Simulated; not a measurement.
Task: a rigid scan of one bond angle of AsH3O, SMILES O[AsH2], with the program through its Python package. Give the script and its output. Use (for the species named): r2scan0, def2-TZVP basis, multiplicity 1.

```xyz
5

O     0.1882   -0.9394    0.6977
As   -0.0701    0.1181   -0.8338
H     1.0824   -1.0519    0.7343
H    -1.5069    0.3772   -0.5354
H     0.3564    1.4222   -0.1043
```

`ash3o_bend.py`:
```python
"""Bending curve of AsH3O."""

import dft as az
from ase import Atoms

BASIS = "def2-TZVP"
XC = "r2scan0"
FMAX = 0.02


def main() -> None:
    atoms = Atoms(["O", "As", "H", "H", "H"], positions=[
        (0.1882, -0.9394, 0.6977),
        (-0.0701, 0.1181, -0.8338),
        (1.0824, -1.0519, 0.7343),
        (-1.5069, 0.3772, -0.5354),
        (0.3564, 1.4222, -0.1043),
    ])

    # relax first, so that the scan starts from a minimum
    first = (
        az.Crystal.molecule_from_ase(atoms).calculation()
        .basis(gaussian=BASIS)
        .functional(XC)
        .relax(force_tolerance=FMAX, max_steps=80)
    )
    atoms.positions = first.run(threads=1).report["positions_ang"]

    rows = []
    for angle in [85, 95, 105, 115, 125, 140, 160]:
        bent = atoms.copy()
        bent.set_angle(1, 0, 2, angle, indices=[2])
        job = (
            az.Crystal.molecule_from_ase(bent).calculation()
            .basis(gaussian=BASIS)
            .functional(XC)
        )
        rows.append((angle, job.run(threads=1).report["free_energy_ev"]))
    floor = min(e for _, e in rows)
    for angle, e in rows:
        print(f"angle As1-O0-H2 = {angle:3d} deg   {1000 * (e - floor):9.1f} meV")


if __name__ == "__main__":
    main()
```

Output of `python ash3o_bend.py`:
```text
angle As1-O0-H2 =  85 deg       346.2 meV
angle As1-O0-H2 =  95 deg       100.7 meV
angle As1-O0-H2 = 105 deg         0.0 meV
angle As1-O0-H2 = 115 deg        16.8 meV
angle As1-O0-H2 = 125 deg       122.9 meV
angle As1-O0-H2 = 140 deg       382.2 meV
angle As1-O0-H2 = 160 deg       736.6 meV
```

The scan is rigid, and the energies are electronic, in a modest basis. The zero is the lowest point of the grid, which needn't be the minimum. Wall time of the script: 100 s on 1 thread of Arm Neoverse N1, on a shared host, peak memory 0.24 GiB.
